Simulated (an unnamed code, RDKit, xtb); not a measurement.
# Solving GeSiNH6, step by step, part 2 of 2

Task: start from the formula GeSiNH6 (odd number of electrons), draw up candidate structures, narrow them down in stages, and characterise the one that lies lowest at 298.15 K.

xtb, the unnamed code and PySCF; isolated molecules.

### Step 10. c261b at MP2/def2-TZVPP

input.yaml reads:

```yaml
crystal:
  periodic: [false, false, false]
  atoms:
    - {symbol: Ge, position_ang: [-0.094759, 0.106476, 1.814724]}
    - {symbol: N, position_ang: [-0.970483, 3.191490, 0.889808]}
    - {symbol: Si, position_ang: [-0.308712, 1.770222, 0.116474]}
    - {symbol: H, position_ang: [-0.468566, 3.584151, 1.690739]}
    - {symbol: H, position_ang: [-1.324651, 3.944028, 0.292382]}
    - {symbol: H, position_ang: [1.057864, 1.885046, -0.529166]}
    - {symbol: H, position_ang: [-1.282279, 1.390096, -0.970663]}
    - {symbol: H, position_ang: [0.818453, -1.102833, 1.447381]}
    - {symbol: H, position_ang: [-1.430674, -0.436729, 2.406443]}
basis:
  gaussian:
    orbitals: def2-TZVPP
magnetization:
  spin_polarized: true
  initial_magnetization: 1
correlation:
  method: mp2
  frozen_orbitals: {H: 0, Ge: 9, "N": 1, Si: 5}
```

Command:

```bash
dft run input.yaml --threads 2 --pin off --max-ram 4350MiB --events-out events.jsonl --progress --plain --runs-dir runs
```

The log of the run:

```text
Warning: RAYON_NUM_THREADS=2 ignored (pool sized by the plan → 2); use --threads N
Functional definition: HF
  name "HF"
  exchange = exact_x
  correlation = 0
1210 factors; integrals over basis functions are off by at most 9.5e-4 eV
mean field evaluation 1: about -65910.3177 eV, gradient 2.4e1 eV
mean field evaluation 2: about -65910.3199 eV, gradient 2.4e1 eV
mean field evaluation 4: about -65913.3671 eV, gradient 2.5e0 eV
mean field evaluation 8: about -65913.4487 eV, gradient 3.0e-3 eV
mean field -65913.44872312 eV, -2422.2745628343 hartree, gradient 6.9e-6 eV, S^2 0.760078; 0 other end points of the search recorded, 0 dependent functions left out
15 core orbitals not correlated: weight in the atoms' cores, before any rotation towards them, 1.000 or more for the frozen orbitals, at most 0.000 for the correlated occupied ones
reference -65913.44872312 eV, -2422.2745628343 hartree; 15, 14 occupied and 175, 176 virtual orbitals, 1210 factors
second order -15.88215769 eV of doubles, -0.00000000 eV of singles
Total energy: -65929.33088081 eV, -2422.8582213641 hartree
```

It took 6.3 s on 2 threads of Intel Xeon Platinum 8259CL at 2.50GHz (Skylake/Cascade Lake), shared host; peak memory 0.55 GiB.

### Step 11. c474a at CCSD(T)/def2-SVP

input.yaml reads:

```yaml
crystal:
  periodic: [false, false, false]
  atoms:
    - symbol: Ge
      position_ang: [-1.066821, -0.200173, 0.997454]
    - symbol: N
      position_ang: [-0.040314, 1.237234, 0.390087]
    - symbol: Si
      position_ang: [-0.358876, 2.948333, 0.638228]
    - symbol: H
      position_ang: [-1.144057, 3.067964, 1.912900]
    - symbol: H
      position_ang: [-1.145784, 3.594442, -0.476392]
    - symbol: H
      position_ang: [0.944205, 3.694744, 0.758819]
    - symbol: H
      position_ang: [0.570040, 0.999813, -0.400736]
    - symbol: H
      position_ang: [-0.078475, -1.422738, 1.024269]
    - symbol: H
      position_ang: [-1.472212, 0.203080, 2.458044]
basis:
  gaussian:
    orbitals: def2-SVP
magnetization:
  spin_polarized: true
  initial_magnetization: 1
correlation:
  method: ccsd_t
  frozen_orbitals: {H: 0, Ge: 9, "N": 1, Si: 5}
scf:
  omitted_lower_state_checks: [cluster_reference]
```

Command:

```bash
dft run input.yaml --threads 2 --pin off --max-ram 4350MiB --events-out events.jsonl --progress --plain --runs-dir runs
```

The log of the run (excerpt; [...] marks lines left out):

```text
Warning: RAYON_NUM_THREADS=2 ignored (pool sized by the plan → 2); use --threads N
[... 2 set-up lines as earlier in the session ...]
[...]
933 factors; integrals over basis functions are off by at most 1.2e-3 eV
[...]
mean field -65901.47831318 eV, -2421.8346583831 hartree, gradient 2.9e-6 eV, S^2 0.755982; 0 other end points of the search recorded, 0 dependent functions left out
15 core orbitals not correlated: weight in the atoms' cores, before any rotation towards them, 1.000 or more for the frozen orbitals, at most 0.000 for the correlated occupied ones
reference -65901.47831318 eV, -2421.8346583831 hartree; 15, 14 occupied and 64, 65 virtual orbitals, 933 factors
second order -13.36522611 eV of doubles, -0.00000000 eV of singles
cycle   1  -13.75399379 eV  change   -3.9e-1 eV  update   9.9e-2
[...]
cycle  10  -14.35621709 eV  change    1.1e-5 eV  update   2.8e-5
perturbative correction -0.40429217 eV, -0.0148574632 hartree
Total energy: -65916.23882244 eV, -2422.3770970933 hartree
Checks for a lower state left out: cluster_reference
```

Wall time 15 s (2 threads of Intel Xeon Platinum 8259CL at 2.50GHz (Skylake/Cascade Lake), shared host); peak memory 0.66 GiB.

### Step 12. Putting it together

Energies in kcal/mol from c261b; G adds the thermal terms to the CCSD(T)/def2-SVP + MP2/def2-TZVPP - MP2/def2-SVP energy. The columns left of the relaxed level are at the tight-binding geometries.

| label | SMILES | spin | GFN2-xTB | HF/STO-3G | r2SCAN-D4/def2-SVP | PBE-D3(BJ)/def2-SVP | HF/def2-SVP | MP2/def2-SVP | CCSD(T)/def2-SVP + MP2/def2-TZVPP - MP2/def2-SVP | G | share at equilibrium | T1 |
| --- | --- | --- | --- | --- | --- | --- | --- | --- | --- | --- | --- | --- |
| c261b | N[SiH2][GeH2] | doublet | 0.0 | 0.0 | 0.0 | 0.0 | 0.0 | 0.0 | 0.0 | 0.0 | 63.1 % | 0.011 |
| c474a | [SiH3][NH][GeH2] | doublet | -7.5 | -3.4 | -0.6 | 1.8 | 0.4 | -0.3 | 1.5 | 0.3 | 36.9 % | 0.015 |
| c785a | N[SiH][GeH3] | doublet | 11.3 | -9.8 | 1.7 | 1.9 | 7.4 | 5.7 | 5.5 | 5.3 | < 0.1 % | 0.014 |
| c516b | [NH2][GeH][SiH3] | doublet | -0.4 | -0.9 | 2.6 | 3.6 | 10.5 | 8.3 | 7.9 | 8.0 | < 0.1 % | 0.016 |

Lowest found: c261b, `N[SiH2][GeH2]`, a doublet of point group C1. Bond lengths: Ge1–Si3 2.387 Å, N2–Si3 1.748 Å, N2–H4 1.024 Å, N2–H5 1.024 Å, Si3–H6 1.516 Å, Si3–H7 1.508 Å, Ge1–H8 1.559 Å, Ge1–H9 1.559 Å. Some angles: Ge1–Si3–N2 106.6°, Ge1–Si3–H6 106.0°, Ge1–Si3–H7 113.3°, N2–Si3–H6 117.9°, N2–Si3–H7 106.2°, Si3–Ge1–H8 115.2°, Si3–Ge1–H9 115.9°, Si3–N2–H4 118.2°, Si3–N2–H5 118.1°, H6–Si3–H7 107.1°.

```xyz
9

Ge   -0.0948    0.1065    1.8147
N    -0.9705    3.1915    0.8898
Si   -0.3087    1.7702    0.1165
H    -0.4686    3.5842    1.6907
H    -1.3247    3.9440    0.2924
H     1.0579    1.8850   -0.5292
H    -1.2823    1.3901   -0.9707
H     0.8185   -1.1028    1.4474
H    -1.4307   -0.4367    2.4064
```

### Step 13. Density, orbitals and dipole (PBE0/def2-TZVPD)

input.yaml reads:

```yaml
crystal:
  periodic: [false, false, false]
  atoms:
    - {symbol: Ge, position_ang: [-0.094759, 0.106476, 1.814724]}
    - {symbol: N, position_ang: [-0.970483, 3.191490, 0.889808]}
    - {symbol: Si, position_ang: [-0.308712, 1.770222, 0.116474]}
    - {symbol: H, position_ang: [-0.468566, 3.584151, 1.690739]}
    - {symbol: H, position_ang: [-1.324651, 3.944028, 0.292382]}
    - {symbol: H, position_ang: [1.057864, 1.885046, -0.529166]}
    - {symbol: H, position_ang: [-1.282279, 1.390096, -0.970663]}
    - {symbol: H, position_ang: [0.818453, -1.102833, 1.447381]}
    - {symbol: H, position_ang: [-1.430674, -0.436729, 2.406443]}
basis:
  gaussian:
    orbitals: def2-TZVPD
magnetization:
  spin_polarized: true
  initial_magnetization: 1
hamiltonian:
  xc: pbe0
output: {forces: true, orbitals: {seedname: orbitals}}
```

Command:

```bash
dft run input.yaml --threads 2 --pin off --max-ram 4350MiB --events-out events.jsonl --progress --plain --runs-dir runs
```

The log of the run (excerpt; [...] marks lines left out):

```text
Warning: RAYON_NUM_THREADS=2 ignored (pool sized by the plan → 2); use --threads N
Functional definition: PBE0
  name "PBE0"
[...]
1207 factors; their error is unknown
[...]
mean field -65971.89079249 eV, -2424.4222692705 hartree, gradient 8.3e-5 eV, S^2 0.753813; 0 other end points of the search recorded, 0 dependent functions left out
[...]
reference -65971.89082924 eV, -2424.4222706209 hartree; 30, 29 occupied and 158, 159 virtual orbitals, 1207 factors
Total energy: -65971.89082924 eV, -2424.4222706209 hartree
Atom 0 at    -0.094759     0.106476     1.814724 Å, force    -0.102687    -0.198198    -0.090333 eV/Å
Atom 1 at    -0.970483     3.191490     0.889808 Å, force     0.370497     0.226334    -0.186068 eV/Å
Atom 2 at    -0.308712     1.770222     0.116474 Å, force    -0.149364     0.205418     0.016447 eV/Å
Atom 3 at    -0.468566     3.584151     1.690739 Å, force    -0.316497    -0.228551    -0.494298 eV/Å
Atom 4 at    -1.324651     3.944028     0.292382 Å, force     0.227842    -0.454893     0.373405 eV/Å
Atom 5 at     1.057864     1.885046    -0.529166 Å, force    -0.323388     0.052324     0.163691 eV/Å
Atom 6 at    -1.282279     1.390096    -0.970663 Å, force     0.210246     0.098653     0.243596 eV/Å
Atom 7 at     0.818453    -1.102833     1.447381 Å, force    -0.138065     0.205849     0.061267 eV/Å
Atom 8 at    -1.430674    -0.436729     2.406443 Å, force     0.221416     0.093063    -0.087708 eV/Å
Dipole moment:     0.042751     0.316042    -0.030893 e Å
```

It took 8.7 s on 2 threads of Intel Xeon Platinum 8259CL at 2.50GHz (Skylake/Cascade Lake), shared host; peak memory 0.6 GiB.

### Step 14. Frequencies after a tight-binding relaxation (GFN2-xTB)

start.xyz reads:

```xyz
9
c261b
Ge    -0.094759     0.106476     1.814724
N     -0.970483     3.191490     0.889808
Si    -0.308712     1.770222     0.116474
H     -0.468566     3.584151     1.690739
H     -1.324651     3.944028     0.292382
H      1.057864     1.885046    -0.529166
H     -1.282279     1.390096    -0.970663
H      0.818453    -1.102833     1.447381
H     -1.430674    -0.436729     2.406443
```

Command:

```bash
xtb start.xyz --gfn 2 --ohess tight --uhf 1
```

The log of the run (excerpt; [...] marks lines left out):

```text
* xtb version 6.7.1
[...]
          :  # basis functions                  30          :
[...]
          :  # electrons                        19          :
[...]
          :  Hamiltonian                  GFN2-xTB          :
[...]
          :  net charge                          0          :
          :  unpaired electrons                  1          :
[...]
   *** convergence criteria satisfied after 16 iterations ***
[...]
   *** GEOMETRY OPTIMIZATION CONVERGED AFTER 22 ITERATIONS ***
[...]
   *** convergence criteria satisfied after 3 iterations ***
[...]
         ::                     SUMMARY                     ::
         :::::::::::::::::::::::::::::::::::::::::::::::::::::
         :: total energy              -9.608268853987 Eh    ::
         :: gradient norm              0.000111867864 Eh/a0 ::
         :: HOMO-LUMO gap              3.730690962749 eV    ::
         ::.................................................::
         :: SCC energy                -9.692212995076 Eh    ::
         :: -> isotropic ES            0.021503659446 Eh    ::
         :: -> anisotropic ES          0.003368835711 Eh    ::
         :: -> anisotropic XC          0.002233841261 Eh    ::
         :: -> dispersion             -0.005215765606 Eh    ::
         :: repulsion energy           0.083944141090 Eh    ::
         :: add. restraining           0.000000000000 Eh    ::
         :: total charge               0.000000000000 e     ::
         :::::::::::::::::::::::::::::::::::::::::::::::::::::
[...]
        10        1.0000           -0.3167777              -8.6200 (HOMO)
        11                         -0.1796769              -4.8893 (LUMO)
[...]
molecular dipole:
                 x           y           z       tot (Debye)
 q only:        0.053       0.969      -0.269
   full:        0.103       1.202      -0.350       3.193
molecular quadrupole (traceless):
[...]
          | TOTAL ENERGY               -9.608268854003 Eh   |
          | TOTAL ENTHALPY             -9.547481347174 Eh   |
          | TOTAL FREE ENERGY          -9.586325365237 Eh   |
          | GRADIENT NORM               0.000111802678 Eh/α |
[...]
```

### Step 15. The cation at the same geometry (PBE0/def2-TZVPD)

input.yaml reads:

```yaml
crystal:
  periodic: [false, false, false]
  atoms:
    - symbol: Ge
      position_ang: [-0.094759, 0.106476, 1.814724]
    - symbol: N
      position_ang: [-0.970483, 3.191490, 0.889808]
    - symbol: Si
      position_ang: [-0.308712, 1.770222, 0.116474]
    - symbol: H
      position_ang: [-0.468566, 3.584151, 1.690739]
    - symbol: H
      position_ang: [-1.324651, 3.944028, 0.292382]
    - symbol: H
      position_ang: [1.057864, 1.885046, -0.529166]
    - symbol: H
      position_ang: [-1.282279, 1.390096, -0.970663]
    - symbol: H
      position_ang: [0.818453, -1.102833, 1.447381]
    - symbol: H
      position_ang: [-1.430674, -0.436729, 2.406443]
basis:
  gaussian: {orbitals: def2-TZVPD}
total_charge: 1
hamiltonian: {xc: {name: PBE0}}
```

Command:

```bash
dft run input.yaml --threads 2 --pin off --max-ram 4350MiB --events-out events.jsonl --progress --plain --runs-dir runs
```

The log of the run:

```text
Warning: RAYON_NUM_THREADS=2 ignored (pool sized by the plan → 2); use --threads N
[... 2 set-up lines as earlier in the session ...]
  parameter a = 0.25
  parameter kappa = 0.804
  parameter beta = 0.06672455060314922
  exchange = (1 - a)*pbe_x(kappa = kappa, mu = beta*pi^2/3) + a*exact_x
  correlation = pbe_c(beta = beta)
1207 factors; their error is unknown
mean field evaluation 1: about -65950.2079 eV, gradient 8.3e1 eV
mean field evaluation 2: about -65887.3790 eV, gradient 1.4e2 eV
mean field evaluation 4: about -65963.3908 eV, gradient 1.3e1 eV
mean field evaluation 8: about -65963.6582 eV, gradient 2.6e-1 eV
mean field evaluation 16: about -65963.8933 eV, gradient 2.1e-4 eV
mean field -65963.89331382 eV, -2424.1283673501 hartree, gradient 1.1e-5 eV, S^2 0.000000; 0 other end points of the search recorded, 0 dependent functions left out
reference -65963.89334919 eV, -2424.1283686498 hartree; 29, 29 occupied and 159, 159 virtual orbitals, 1207 factors
Total energy: -65963.89334919 eV, -2424.1283686498 hartree
```

It took 4.2 s on 2 threads of Intel Xeon Platinum 8259CL at 2.50GHz (Skylake/Cascade Lake), shared host.

Difference from the parent: 8.00 eV. Only this spin of the product was run; a higher spin can lie lower.

### Step 16. The anion at the same geometry (PBE0/def2-TZVPD)

input.yaml: that of step 15 with these lines changed.

```diff
@@ -22,4 +22,8 @@
 basis:
-  gaussian: {orbitals: def2-TZVPD}
-total_charge: 1
-hamiltonian: {xc: {name: PBE0}}
+  gaussian:
+    orbitals: def2-TZVPD
+total_charge: -1
+hamiltonian:
+  xc: {name: PBE0}
+scf:
+  lower_state_search: off
```

Command:

```bash
dft run input.yaml --threads 2 --pin off --max-ram 4350MiB --events-out events.jsonl --progress --plain --runs-dir runs
```

The log of the run (excerpt; [...] marks lines left out):

```text
Warning: RAYON_NUM_THREADS=2 ignored (pool sized by the plan → 2); use --threads N
[... 2 set-up lines as earlier in the session ...]
[...]
1207 factors; their error is unknown
[...]
mean field -65972.96432384 eV, -2424.4617208199 hartree, gradient 1.5e-6 eV, S^2 0.000000; 0 other end points of the search recorded, 0 dependent functions left out
reference -65972.96436456 eV, -2424.4617223163 hartree; 30, 30 occupied and 158, 158 virtual orbitals, 1207 factors
Total energy: -65972.96436456 eV, -2424.4617223163 hartree
Checks for a lower state left out: stability, starts, cluster_reference, orbital_swaps, neighbouring_geometries, increment
```

Wall time 2.9 s (2 threads of Intel Xeon Platinum 8259CL at 2.50GHz (Skylake/Cascade Lake), shared host).

Parent less the species with the added electron: 1.07 eV.

### Step 17. The quartet at the same geometry (PBE0/def2-TZVPD)

input.yaml reads:

```yaml
crystal:
  periodic: [false, false, false]
  atoms:
    - {symbol: Ge, position_ang: [-0.094759, 0.106476, 1.814724]}
    - {symbol: N, position_ang: [-0.970483, 3.191490, 0.889808]}
    - {symbol: Si, position_ang: [-0.308712, 1.770222, 0.116474]}
    - {symbol: H, position_ang: [-0.468566, 3.584151, 1.690739]}
    - {symbol: H, position_ang: [-1.324651, 3.944028, 0.292382]}
    - {symbol: H, position_ang: [1.057864, 1.885046, -0.529166]}
    - {symbol: H, position_ang: [-1.282279, 1.390096, -0.970663]}
    - {symbol: H, position_ang: [0.818453, -1.102833, 1.447381]}
    - {symbol: H, position_ang: [-1.430674, -0.436729, 2.406443]}
basis:
  gaussian:
    orbitals: def2-TZVPD
magnetization:
  spin_polarized: true
  initial_magnetization: 3
hamiltonian:
  xc: {name: PBE0}
```

Command:

```bash
dft run input.yaml --threads 2 --pin off --max-ram 4350MiB --events-out events.jsonl --progress --plain --runs-dir runs
```

The log of the run (excerpt; [...] marks lines left out):

```text
Warning: RAYON_NUM_THREADS=2 ignored (pool sized by the plan → 2); use --threads N
[... 7 set-up lines as earlier in the session ...]
1207 factors; their error is unknown
mean field evaluation 1: about -65957.8330 eV, gradient 4.4e1 eV
mean field evaluation 2: about -65920.6204 eV, gradient 8.7e1 eV
mean field evaluation 4: about -65963.7067 eV, gradient 1.8e1 eV
mean field evaluation 8: about -65966.1024 eV, gradient 1.2e0 eV
mean field evaluation 16: about -65966.3670 eV, gradient 1.7e-2 eV
mean field evaluation 32: about -65966.2959 eV, gradient 3.2e0 eV
mean field -65966.36696898 eV, -2424.2192725006 hartree, gradient 2.1e-5 eV, S^2 3.760979; 6 other end points of the search recorded, 0 dependent functions left out
reference -65966.36701393 eV, -2424.2192741526 hartree; 31, 28 occupied and 157, 160 virtual orbitals, 1207 factors
Total energy: -65966.36701393 eV, -2424.2192741526 hartree
```

It took 15 s on 2 threads of Intel Xeon Platinum 8259CL at 2.50GHz (Skylake/Cascade Lake), shared host; peak memory 0.61 GiB.

It lies 5.52 eV above the doublet.

### Step 18. Summary of results

This closing draws on all 2 parts.

```
                                                      quantity                                                                    value
                                        lowest structure found                                               N[SiH2][GeH2], doublet, C1
                                                 next finalist                      [SiH3][NH][GeH2], doublet, 0.3 kcal/mol higher in G
                     share at equilibrium, among the finalists                                                                   63.1 %
                                                        funnel  34 starts, 20 minima at GFN2-xTB, 7 screening runs, 6 relaxed, 4 ranked
harmonic wavenumbers, lowest and highest (PBE-D3(BJ)/def2-SVP)                                                        110 and 3575 cm⁻¹
                           rotational constants, same geometry                                             0.4765, 0.0761, 0.06847 cm⁻¹
                               dipole moment (PBE0/def2-TZVPD)                                                                   1.54 D
          HOMO energy (highest over α and β) (PBE0/def2-TZVPD)                                                                 -5.94 eV
           LUMO energy (lowest over α and β) (PBE0/def2-TZVPD)                                                                 -2.74 eV
            vertical ionisation energy (to the singlet cation)                                                                  8.00 eV
                                    vertical electron affinity                                                                  1.07 eV
                                 vertical quartet less doublet                                                                 +5.52 eV
```

**Reading.** The lowest structure found is `N[SiH2][GeH2]`. Its margin of 0.3 kcal/mol is inside the likely error of CCSD(T)/def2-SVP + MP2/def2-TZVPP - MP2/def2-SVP with harmonic terms (about 1.5 kcal/mol), so the order of the first two is not settled. PBE-D3(BJ)/def2-SVP and HF/def2-SVP already put its bonding pattern lowest among the structures in one piece; GFN2-xTB, r2SCAN-D4/def2-SVP and MP2/def2-SVP favour the doublet [SiH3][NH][GeH2]; HF/STO-3G favours the doublet [SiH2][NH][GeH3] (c429, not a finalist). The search is not exhaustive (a finite list of starts, one conformer a finalist), so a lower isomer can't be ruled out. Patterns outside the rules of the enumeration were met only by chance.
